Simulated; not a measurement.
# Ti3GePt: from a guess to a relaxed structure, part 2 of 2

Where does this trial cell of Ti3GePt go when cell and atoms are let free?

DFT PBE, scalar-relativistic, plane waves, PAW.

### 4 Spin check on a coarse mesh

The input, input.yaml:

```yaml
crystal:
  lattice:
    - [4.609053757, 0.0, 0.0]
    - [0.0, 4.609053757, 0.0]
    - [0.0, 0.0, 4.609053757]
  atoms:
    - { symbol: Ti, position: [0.5, 0.0, 0.0], spin: 1.0 }
    - { symbol: Ti, position: [0.0, 0.5, 0.0], spin: 1.0 }
    - { symbol: Ti, position: [0.0, 0.0, 0.5], spin: 1.0 }
    - { symbol: Ge, position: [0.0, 0.0, 0.0] }
    - { symbol: Pt, position: [0.5, 0.5, 0.5] }
basis:
  ecutwfc: 420
kpoints:
  mp_grid: { grid: [4, 4, 4] }
hamiltonian:
  xc: pbe
scf:
  occupations: { method: gaussian, width: 0.1 }
  lower_state_search: "off"
output:
  forces: true
  stress: true
  eigenvalues: true
  populations: true
magnetization:
  spin_polarized: true
```

Started as:

```
$ dft run input.yaml --threads 1 --pin off --max-ram 2560MiB --backend cpu --events-out ev --progress --plain --runs-dir out
```

Log, cut to the lines that bear on the results:

```text
[...]
SCF converged after 17 iterations
Magnetization: -0.0000 μB (34.0000 up, 34.0000 down)
Absolute magnetization: 0.0000 μB (∫|ρ↑−ρ↓|, with the PAW one-centre terms)
Spin contamination: 0.0000 ħ² per cell (⟨S²⟩ above its minimum at these occupations)
Per-site moments (μB) at R_I (Å): [(-4.2758178331594535e-6, 0.9506173373812499), (-4.275817832881805e-6, 0.9506173373812499), (-4.275817833336726e-6, 0.9506173373812499), (7.866738621063246e-7, 0.9506173373812499), (1.9111329279823942e-6, 1.344375931151564)]
Free energy (F): -24315.446271 eV
[...]
E sigma→0 (E₀):  -24315.435440 eV
Entropy (-TS):   -0.021660 eV (-4.332 meV/atom)
Fermi energy:    11.929992 eV
[...]
--- Forces (eV/Å), atoms counted from 1 ---
  atom   1  Ti    -0.00000000    -0.00000000    -0.00000000
  atom   2  Ti     0.00000000    -0.00000000    -0.00000000
  atom   3  Ti     0.00000000     0.00000000    -0.00000000
  atom   4  Ge    -0.00000000    -0.00000000     0.00000000
  atom   5  Pt    -0.00000000     0.00000000     0.00000000
[...]
--- Stress (GPa, compression-positive) ---
        0.052666       0.000000       0.000000
        0.000000       0.052666       0.000000
        0.000000       0.000000       0.052666
  P = ⅓ Tr σ = 0.0527 GPa (0.527 kbar)
--- Band table (eV; the first three rows and the last of 20) ---
[...]
--- Löwdin populations: 5 sites ---
  site symbol       q [e]    m [muB]
     0     Ti     11.5127    -0.0000
     1     Ti     11.5127    -0.0000
     2     Ti     11.5127    -0.0000
     3     Ge     14.7278     0.0000
     4     Pt     18.0720     0.0000
  spilling = 0.009737 (of n_electrons = 68.000000)
```

Wall time 7.4 s (1 thread of Intel Xeon Platinum 8488C (Sapphire Rapids), shared host); peak memory 0.48 GiB.

Site by site:

```
atom  Löwdin electrons
 Ti1             11.51
 Ti2             11.51
 Ti3             11.51
 Ge4             14.73
 Pt5             18.07
```

The Löwdin counts miss 0.66 of the 68 electrons, which the atomic orbitals do not span, so they are no charges.

The same cell is solved with trial moments on Ti. The largest site moment that stays is 0.00 μB and the cell's total 0.00 μB. The workflow keeps spin only above 0.25 μB on a site, so the next run goes without spin.

### 5 Relaxation on the finer mesh

The end of the coarse run is made exact in the group found at a tolerance of 0.06 Å and reduced to its primitive cell.

The input, input.yaml:

```yaml
crystal:
  lattice:
    - [4.609053757, 0.0, 0.0]
    - [0.0, 4.609053757, 0.0]
    - [0.0, 0.0, 4.609053757]
  atoms:
    - { symbol: Ti, position: [0.5, 0.0, 0.0] }
    - { symbol: Ti, position: [0.0, 0.5, 0.0] }
    - { symbol: Ti, position: [0.0, 0.0, 0.5] }
    - { symbol: Ge, position: [0.0, 0.0, 0.0] }
    - { symbol: Pt, position: [0.5, 0.5, 0.5] }
basis:
  ecutwfc: 420
kpoints:
  mp_grid: { grid: [8, 8, 8] }
hamiltonian:
  xc: pbe
scf:
  occupations: { method: gaussian, width: 0.1 }
output:
  forces: true
  stress: true
  eigenvalues: true
  write_density: true
  write_potential: true
  elf: true
  volumetric_format: npy
relax:
  adjacent_minimum: "off"
  f_tol: 0.01
  max_steps: 80
  cell: { stress_tol: 0.05 }
```

Started as:

```
$ dft run input.yaml --threads 1 --pin off --max-ram 2560MiB --backend cpu --events-out ev --progress --plain --runs-dir out
```

Log:

```text
Warning: RAYON_NUM_THREADS=1 ignored (pool sized by the plan → 1); use --threads N
[... 10 set-up lines as earlier in the session ...]
Crystal: 5 atoms, lattice volume = 97.912 Å³
Basis set: ecut = 420 eV, 1935 PW (Γ), exchange–correlation on 64×64×64 points (8 copies of the dense FFT grid, shifted against one another)
Bands: 41, of which v1, the nominal top of the filled ones, is band 34 counted from 1 (33 counted from 0)
[... 1 set-up line as earlier in the session ...]
Space group: Pm-3m (ITA 221), of the structure as read, at distance tolerance 4.6e-5 Å
k-points: 35 of 512
[... 10 set-up lines as earlier in the session ...]
SCF iter   1: F=—  HF=-24315.471415 eV  |F-HF|=—  |Δ(HF+E_count)|=         —  Δρ=8.07e-3  dr2=5.34e-2  ethr=1.77e-3  ⟨swp⟩=4.3  Hψ=4415  notcnv=0
preconditioner: auto → Kerker (q_TF=auto, 2.567 Å⁻¹)  [metal: Δε(μ)=0.064 eV  Ē_g=3.604 eV  σ=0.100 eV  W_gap=0.33  n_scr=26 (ndim 8)  ℏωp=19.1 eV  f_vac=0.000  D(μ)=4.88/eV (n_scr^D=32)]
SCF iter   2: F=—  HF=-24315.463602 eV  |F-HF|=—  |Δ(HF+E_count)|=   7.81e-3  Δρ=3.99e-3  dr2=1.01e-2  ethr=7.86e-5  ⟨swp⟩=2.0  Hψ=2198  notcnv=0  defer=50
SCF iter   3: F=—  HF=-24315.463118 eV  |F-HF|=—  |Δ(HF+E_count)|=   4.84e-4  Δρ=1.08e-3  dr2=7.61e-4  ethr=1.49e-5  ⟨swp⟩=2.0  Hψ=1734  notcnv=0  defer=50
SCF iter   4: F=—  HF=-24315.463244 eV  |F-HF|=—  |Δ(HF+E_count)|=   1.26e-4  Δρ=3.54e-4  dr2=1.33e-4  ethr=1.12e-6  ⟨swp⟩=2.1  Hψ=1967  notcnv=0  defer=50
SCF iter   5: F=—  HF=-24315.463231 eV  |F-HF|=—  |Δ(HF+E_count)|=   1.32e-5  Δρ=1.15e-4  dr2=1.41e-5  ethr=1.95e-7  ⟨swp⟩=2.0  Hψ=1903  notcnv=0  defer=50
SCF iter   6: F=—  HF=-24315.463206 eV  |F-HF|=—  |Δ(HF+E_count)|=   2.50e-5  Δρ=3.71e-5  dr2=2.10e-6  ethr=2.07e-8  ⟨swp⟩=2.0  Hψ=1970  notcnv=0  defer=50
SCF iter   7: F=—  HF=-24315.463206 eV  |F-HF|=—  |Δ(HF+E_count)|=   4.29e-8  Δρ=8.49e-6  dr2=1.33e-7  ethr=3.08e-9  ⟨swp⟩=2.0  Hψ=1858  notcnv=0  defer=50
SCF iter   8: F=-24315.463206 eV  HF=-24315.463206 eV  |F-HF|=6.55e-11  |Δ(HF+E_count)|=  5.24e-10  Δρ=1.46e-6  dr2=1.63e-9  ethr=1.47e-10  ⟨swp⟩=10.8  Hψ=7845  notcnv=0
SCF 1 converged in 8 iterations: F = -24315.463206 eV  dr2 = 1.63e-9
relax step   1: F+E_penalty+E_count = -24315.46320571 eV  Δ(F+E_penalty+E_count) = +0.000e0 eV  max|allowed force component| = 4.586e-29 eV/Å  Δτ_max = 0.0000 Å  P = +0.098 GPa  Ω = 97.912 Å³  (8 SCF iters, dr2 threshold 1.00e-7 eV, accepted)
Crystal: 5 atoms, lattice volume = 98.005 Å³
[... 2 set-up lines as earlier in the session ...]
iter 1 solved again at ethr=3.44e-7 eV; its pass at ethr=3.10e-3 eV (dr2=2.34e-4 eV) is discarded
SCF iter   1: F=—  HF=-24315.463267 eV  |F-HF|=—  |Δ(HF+E_count)|=         —  Δρ=2.94e-4  dr2=2.34e-4  ethr=3.44e-7  ⟨swp⟩=1.0  Hψ=5048  notcnv=0
preconditioner: auto → Kerker (q_TF=auto, 2.567 Å⁻¹)  [metal: Δε(μ)=0.006 eV  Ē_g=3.578 eV  σ=0.100 eV  W_gap=0.03  n_scr=26 (ndim 8)  ℏωp=19.1 eV  f_vac=0.000  D(μ)=4.87/eV (n_scr^D=32)]
SCF iter   2: F=—  HF=-24315.463260 eV  |F-HF|=—  |Δ(HF+E_count)|=   7.00e-6  Δρ=1.30e-4  dr2=5.51e-5  ethr=3.44e-7  ⟨swp⟩=1.2  Hψ=1448  notcnv=0
SCF iter   3: F=—  HF=-24315.463231 eV  |F-HF|=—  |Δ(HF+E_count)|=   2.83e-5  Δρ=2.46e-5  dr2=1.65e-6  ethr=8.11e-8  ⟨swp⟩=2.0  Hψ=1578  notcnv=0
SCF iter   4: F=—  HF=-24315.463219 eV  |F-HF|=—  |Δ(HF+E_count)|=   1.27e-5  Δρ=7.96e-6  dr2=5.11e-8  ethr=2.43e-9  ⟨swp⟩=2.0  Hψ=2062  notcnv=0
iter 5 did not close the SCF: its close was put off for the readings that it lacked (scf_convergence_deferred on its scf_iter line)
SCF iter   5: F=-24315.463219 eV  HF=-24315.463219 eV  |F-HF|=6.28e-9  |Δ(HF+E_count)|=   5.61e-8  Δρ=3.43e-6  dr2=1.11e-8  ethr=7.51e-11  ⟨swp⟩=2.0  Hψ=1979  notcnv=0
SCF iter   6: F=-24315.463219 eV  HF=-24315.463219 eV  |F-HF|=1.50e-9  |Δ(HF+E_count)|=  8.88e-10  Δρ=1.37e-6  dr2=2.19e-9  ethr=1.64e-11  ⟨swp⟩=5.0  Hψ=7495  notcnv=0
SCF 2 converged in 6 iterations: F = -24315.463219 eV  dr2 = 2.19e-9
relax step   2: F+E_penalty+E_count = -24315.46321868 eV  Δ(F+E_penalty+E_count) = -1.298e-5 eV  max|allowed force component| = 1.517e-29 eV/Å  Δτ_max = 0.0000 Å  P = +0.001 GPa  Ω = 98.005 Å³  energy of the carried Pulay correction = -1.572e-5 eV  (6 SCF iters, dr2 threshold 2.41e-8 eV, accepted)
Initial wavefunctions: pseudopotential atomic-orbital guess (no wavefunctions were taken with the density)
iter 1 solved again at ethr=1.04e-7 eV; its pass at ethr=3.10e-3 eV (dr2=7.10e-5 eV) is discarded
SCF iter   1: F=—  HF=-24315.463253 eV  |F-HF|=—  |Δ(HF+E_count)|=         —  Δρ=2.80e-6  dr2=4.27e-9  ethr=1.04e-7  ⟨swp⟩=3.1  Hψ=7981  notcnv=0
eigensolver tolerance schedule: the retry pair's looser diagonalisation over-reported the residual by 16611.81 of it (diagonalisation noise at 1.27 of the residual, at the tolerance the schedule requests for it); recorded, not acted on — ethr = c·dr2/N_el stays at c = 1.0e-1
preconditioner: auto → Kerker (q_TF=auto, 2.567 Å⁻¹)  [metal: Δε(μ)=0.006 eV  Ē_g=3.576 eV  σ=0.100 eV  W_gap=0.03  n_scr=26 (ndim 8)  ℏωp=19.1 eV  f_vac=0.000  D(μ)=4.88/eV (n_scr^D=32)]
SCF iter   2: F=—  HF=-24315.463238 eV  |F-HF|=—  |Δ(HF+E_count)|=   1.59e-5  Δρ=1.09e-6  dr2=6.47e-10  ethr=6.28e-12  ⟨swp⟩=3.0  Hψ=3141  notcnv=0
SCF iter   3: F=—  HF=-24315.463238 eV  |F-HF|=—  |Δ(HF+E_count)|=  5.46e-11  Δρ=5.94e-7  dr2=2.98e-10  ethr=1.00e-12  ⟨swp⟩=2.0  Hψ=1610  notcnv=0
iter 4 did not close the SCF: its close was put off for the readings that it lacked (scf_convergence_deferred on its scf_iter line)
SCF iter   4: F=-24315.463238 eV  HF=-24315.463238 eV  |F-HF|=2.91e-11  |Δ(HF+E_count)|=  2.91e-11  Δρ=1.64e-7  dr2=3.69e-11  ethr=1.00e-12  ⟨swp⟩=1.2  Hψ=1451  notcnv=0
iter 5 did not close the SCF: its close was put off for the readings that it lacked (scf_convergence_deferred on its scf_iter line)
SCF iter   5: F=-24315.463238 eV  HF=-24315.463238 eV  |F-HF|=7.28e-12  |Δ(HF+E_count)|=  3.64e-12  Δρ=9.89e-8  dr2=7.03e-12  ethr=1.00e-12  ⟨swp⟩=1.0  Hψ=1435  notcnv=0
iter 6 did not close the SCF: its close was put off for the readings that it lacked (scf_convergence_deferred on its scf_iter line)
SCF iter   6: F=-24315.463238 eV  HF=-24315.463238 eV  |F-HF|=3.64e-12  |Δ(HF+E_count)|=  1.09e-11  Δρ=2.93e-8  dr2=5.49e-13  ethr=1.00e-12  ⟨swp⟩=1.0  Hψ=1435  notcnv=0
iter 7 did not close the SCF: its close was put off for the readings that it lacked (scf_convergence_deferred on its scf_iter line)
SCF iter   7: F=-24315.463238 eV  HF=-24315.463238 eV  |F-HF|=0.00e0  |Δ(HF+E_count)|=  7.28e-12  Δρ=5.66e-9  dr2=2.59e-14  ethr=1.00e-12  ⟨swp⟩=1.0  Hψ=1435  notcnv=0
SCF iter   8: F=-24315.463238 eV  HF=-24315.463238 eV  |F-HF|=1.46e-11  |Δ(HF+E_count)|=  1.09e-11  Δρ=1.42e-9  dr2=3.71e-15  ethr=1.00e-12  ⟨swp⟩=2.7  Hψ=3762  notcnv=0
SCF 3 converged in 8 iterations: F = -24315.463238 eV  dr2 = 3.71e-15
relax step   3: F+E_penalty+E_count = -24315.46323758 eV  Δ(F+E_penalty+E_count) = -1.890e-5 eV  max|allowed force component| = 1.060e-29 eV/Å  Δτ_max = 0.0000 Å  P = +0.001 GPa  Ω = 98.005 Å³  stress off target by 7.70e-4 GPa  SCF on the basis re-selected at this cell (its energy is not comparable with the rows above)  (8 SCF iters)
basis re-selected at this cell: Δ(F+E_penalty+E_count) = -1.890e-5 eV, ΔP = -0.000 GPa vs the last step (what re-selecting the basis moved, of the pressure what is left beyond the Pulay correction that the steps carried, after the strain that the cell walked since its last selection, with what the two solves' SCF thresholds leave and, on support functions, any second-order correction that the steps lacked; it is no measure of the basis error at this ecutwfc). This SCF's stress stands 7.70e-4 GPa from its target on what of the cell is left free (relax.cell.stress_tol is 5.00e-2 GPa) and its largest allowed force component is 1.06e-29 eV/Å (relax.f_tol is 1.00e-2 eV/Å): within both
SCF converged after 8 iterations
Free energy (F): -24315.463238 eV
Harris-Foulkes:  -24315.463238 eV  (|F-HF|=1.46e-11)
Internal energy: -24315.438839 eV  (E = F + TS)
E sigma→0 (E₀):  -24315.451038 eV
Entropy (-TS):   -0.024399 eV (-4.880 meV/atom)
Fermi energy:    11.836119 eV
--- Per-component energies (eV) ---
  E_band       = -944.931946
  E_kinetic    = 1559.937678
  E_local      = -7315.156298  (includes V_loc(G=0)·N_el)
  E_nonlocal   = 643.698618
  E_hartree    = 3004.148253
  E_xc         = -628.461703
  E_vxc        = -731.253976  (∫ρ·V_xc dr)
  E_paw        = -14614.463192  (= ΣΔE_a)
  E_vpaw       = -1110.455253  (= ΣTr[D̂ρ^β])
  E_aug_tail   = 0.000780  (compensation charges beyond the density's cutoff)
  E_ewald      = -6965.142974
  E_smearing   = -0.024399  (= −TS)
  E_closure    = -0.000000  (closes the sum)
  Σ components = -24315.463238   (vs F -24315.463238, Δ=0.00e0)
--- Forces (eV/Å), atoms counted from 1 ---
  atom   1  Ti     0.00000000    -0.00000000    -0.00000000
  atom   2  Ti     0.00000000     0.00000000    -0.00000000
  atom   3  Ti     0.00000000    -0.00000000     0.00000000
  atom   4  Ge    -0.00000000     0.00000000     0.00000000
  atom   5  Pt    -0.00000000    -0.00000000     0.00000000
  max |Σ_I F_I| component: 1.37e-29 eV/Å
--- Stress (GPa, compression-positive) ---
        0.000770       0.000000       0.000000
        0.000000       0.000770       0.000000
        0.000000       0.000000       0.000770
  P = ⅓ Tr σ = 0.0008 GPa (0.008 kbar)
--- Band table (eV; the first three rows and the last of 35) ---
  k-point 0: bands = ["-85.7225", "-45.2807", "-45.2493", "-45.2493", "-39.8877", "-39.8877", "-39.8877", "-21.6101", "-21.6101", "-21.6101", "-21.5342", "-21.5342", "-21.5342", "-21.4336", "-21.4336", "-21.4336", "-11.8853", "-11.8853", "-11.7911", "-11.7911", "-11.7911", "1.7905", "7.4888", "9.0864", "9.0864", "9.4461", "9.4461", "9.4461", "10.9605", "10.9605", "10.9605", "11.4566", "11.4566", "11.4566", "12.5097", "12.5097", "13.3220", "13.3220", "13.6673", "13.6673", "13.6673"]
  k-point 1: bands = ["-85.7225", "-45.2796", "-45.2503", "-45.2493", "-39.8877", "-39.8877", "-39.8877", "-21.6068", "-21.6068", "-21.6063", "-21.5352", "-21.5352", "-21.5344", "-21.4430", "-21.4361", "-21.4361", "-11.8853", "-11.8759", "-11.7911", "-11.7901", "-11.7901", "1.8792", "7.5334", "9.1120", "9.1308", "9.4260", "9.4260", "9.4782", "10.5548", "10.9159", "10.9159", "11.4139", "11.4934", "11.4934", "12.4823", "12.5464", "13.2596", "13.3101", "13.5819", "13.5819", "13.6549"]
  k-point 2: bands = ["-85.7225", "-45.2766", "-45.2530", "-45.2493", "-39.8878", "-39.8877", "-39.8877", "-21.5979", "-21.5979", "-21.5946", "-21.5385", "-21.5385", "-21.5350", "-21.4681", "-21.4424", "-21.4424", "-11.8853", "-11.8533", "-11.7910", "-11.7879", "-11.7879", "2.1144", "7.5402", "9.2058", "9.2423", "9.3723", "9.3723", "9.5624", "9.9859", "10.8792", "10.8792", "11.3034", "11.5055", "11.5055", "12.1000", "12.6567", "12.9708", "13.2805", "13.3819", "13.3819", "13.6266"]
  k-point 34: bands = ["-85.7225", "-45.2587", "-45.2587", "-45.2587", "-39.8879", "-39.8879", "-39.8879", "-21.6744", "-21.6110", "-21.6110", "-21.6110", "-21.4858", "-21.4858", "-21.4858", "-21.4435", "-21.4435", "-11.7869", "-11.7869", "-11.7784", "-11.7784", "-11.7784", "4.1418", "7.4751", "7.4751", "7.4751", "9.0173", "9.9112", "9.9112", "9.9112", "10.1320", "10.1320", "12.0571", "12.0571", "12.0571", "12.3560", "12.3560", "12.3560", "13.1275", "13.1275", "13.1275", "13.7542"]
--- Relaxed structure (2 steps of the walk, 2 accepted, 1 SCFs on fresh bases) ---
  F+E_penalty+E_count = -24315.46323758 eV   max|allowed force component| = 1.060e-29 eV/Å   (the final SCF, on the basis selected at the relaxed cell)
  cell:  # Å, volume = 98.0047 Å³
    - [4.610509754680075, -7.946341811558664e-36, 0.0]
    - [-7.946341811558664e-36, 4.610509754680075, 0.0]
    - [0.0, 0.0, 4.610509754680075]
  atoms:
    - { symbol: Ti, position: [0.5, 1.1289782966269678e-37, -1.1326063547144737e-54] }
    - { symbol: Ti, position: [2.176343704341141e-38, 0.5, -2.0403222228198237e-38] }
    - { symbol: Ti, position: [-8.70537481736458e-38, -1.047365407714176e-37, 0.5] }
    - { symbol: Ge, position: [7.617202965194009e-38, -1.6322577782558585e-38, -1.1326063547144737e-54] }
    - { symbol: Pt, position: [0.5, 0.5, 0.5] }
```

Run time: 20 s. Hardware: 1 thread of Intel Xeon Platinum 8488C (Sapphire Rapids), shared host; peak memory 0.52 GiB.

Relaxation path:

```csv
step,E - E(step 1) (eV/cell),largest force component (eV/Å),pressure (GPa),volume (Å³)
1,0.0000,0.0000,0.10,97.91
2,0.0000,0.0000,0.00,98.00
3,0.0000,0.0000,0.00,98.00
```

Step 1 is the start. Step 3 repeats the geometry before it on a plane-wave basis chosen anew for that cell, so its energy need not be comparable with the rows above.

|  | before | after | change |
| --- | --- | --- | --- |
| a (Å) | 4.609 | 4.611 | 0.0 % |
| b (Å) | 4.609 | 4.611 | 0.0 % |
| c (Å) | 4.609 | 4.611 | 0.0 % |
| volume (Å³/atom) | 19.58 | 19.60 | +0.1 % |
| shortest distance (Å) | 2.305 | 2.305 | 0.0 % |
| space group (0.01 Å) | Pm-3m | Pm-3m | same |

The run keeps the 48 symmetry operations of the start, so it could not have lowered the symmetry.

Density in a lattice plane of the grid's cell (edges 4.61 and 4.61 Å, at 0.000 of the third edge), which holds Ti and Ge.

Values in e/Å³, 12 rows by 12 columns:
```
11.14  3.26  0.70  0.41  0.81  4.56  7.46  4.56  0.81  0.41  0.70  3.26
 0.92  0.70  0.43  0.27  0.27  0.65  1.17  0.65  0.27  0.27  0.43  0.70
 0.48  0.41  0.27  0.18  0.13  0.13  0.14  0.13  0.13  0.18  0.27  0.41
 1.47  0.81  0.27  0.13  0.10  0.08  0.08  0.08  0.10  0.13  0.27  0.81
 7.64  4.56  0.65  0.13  0.08  0.07  0.07  0.07  0.08  0.13  0.65  4.56
10.18  7.46  1.17  0.14  0.08  0.07  0.07  0.07  0.08  0.14  1.17  7.46
 7.64  4.56  0.65  0.13  0.08  0.07  0.07  0.07  0.08  0.13  0.65  4.56
 1.47  0.81  0.27  0.13  0.10  0.08  0.08  0.08  0.10  0.13  0.27  0.81
 0.48  0.41  0.27  0.18  0.13  0.13  0.14  0.13  0.13  0.18  0.27  0.41
 0.92  0.70  0.43  0.27  0.27  0.65  1.17  0.65  0.27  0.27  0.43  0.70
11.14  3.26  0.70  0.41  0.81  4.56  7.46  4.56  0.81  0.41  0.70  3.26
56.53 11.14  0.92  0.48  1.47  7.64 10.18  7.64  1.47  0.48  0.92 11.14
```
Columns run along the first of these edges and rows up along the second, over one cell in 12 and 12 even steps from the bottom left corner. Atoms in the plane (fractional): Ti at (0.50, 1.00), Ti at (1.00, 0.50), Ge at (0.00, 1.00).

ELF in the same plane.

Ten even steps from ' ' (0.00) to '@' (0.65):
```
    ..==**##++--++@@%%==::==%%@@++--++##**==..  
..::--++####++::--##@@%%%%%%@@##--::++####++--::
++++**##%%%%**--::--**##%%##**--::--**%%%%##**++
****##%%@@%%##--......::::::......--##%%@@%%##**
==++++****##**==::..          ..::==**##****++++
==----::::--------::..........::--------::::----
%%##**--......::----::::::::::----::......--**##
%%%%@@##--..  ..::--------------::..  ..--##@@%%
::==%%@@++..  ..::----======----::..  ..++@@%%==
  ..##@@**..  ..::--==========--::..  ..**@@##..
::==%%@@++..  ..::----======----::..  ..++@@%%==
%%%%@@##--..  ..::--------------::..  ..--##@@%%
%%##**--......::----::::::::::----::......--**##
==----::::--------::..........::--------::::----
==++++****##**==::..          ..::==**##****++++
****##%%@@%%##--......::::::......--##%%@@%%##**
++++**##%%%%**--::--**##%%##**--::--**%%%%##**++
..::--++####++::--##@@%%%%%%@@##--::++####++--::
    ..==**##++--++@@%%==::==%%@@++--++##**==..  
==    --****==--**@@**..  ..**@@**--==****--    
```
Columns run along the first of these edges and rows up along the second, over one cell in 24 and 20 even steps from the bottom left corner. Atoms in the plane (fractional): Ti at (0.50, 1.00), Ti at (1.00, 0.50), Ge at (0.00, 1.00).

Both are smooth fields of the valence electrons: close to the nuclei they are not physical.

Maxima of ELF outside the ion cores: 0.66 beside Ge, off the lines to its neighbours, 1.3 Å from Ge.

### 6 What came out

This closing draws on all 2 parts. Changes of volume or cell count from the first structure of part 1.

```
                              quantity                                                                      value
symmetry at the end (tolerance 0.05 Å)                                                space group Pm-3m (No. 221)
                     conventional cell  a = 4.611 Å, b = 4.611 Å, c = 4.611 Å, α = 90.00°, β = 90.00°, γ = 90.00°
                                volume                                                              19.60 Å³/atom
              energy over the elements                                                              +0.31 eV/atom
                       gap on the mesh                                                               none (metal)
```

What this shows: The space group Pm-3m (No. 221) is kept, and the volume per atom grows by 54.8 % from the first guess. The formation energy is positive, so the separate elements lie lower. No finished test with a distortion of lower symmetry is shown, so the end may be a saddle point. Spin-orbit coupling is left out for Pt. Other magnetic orders were not searched.
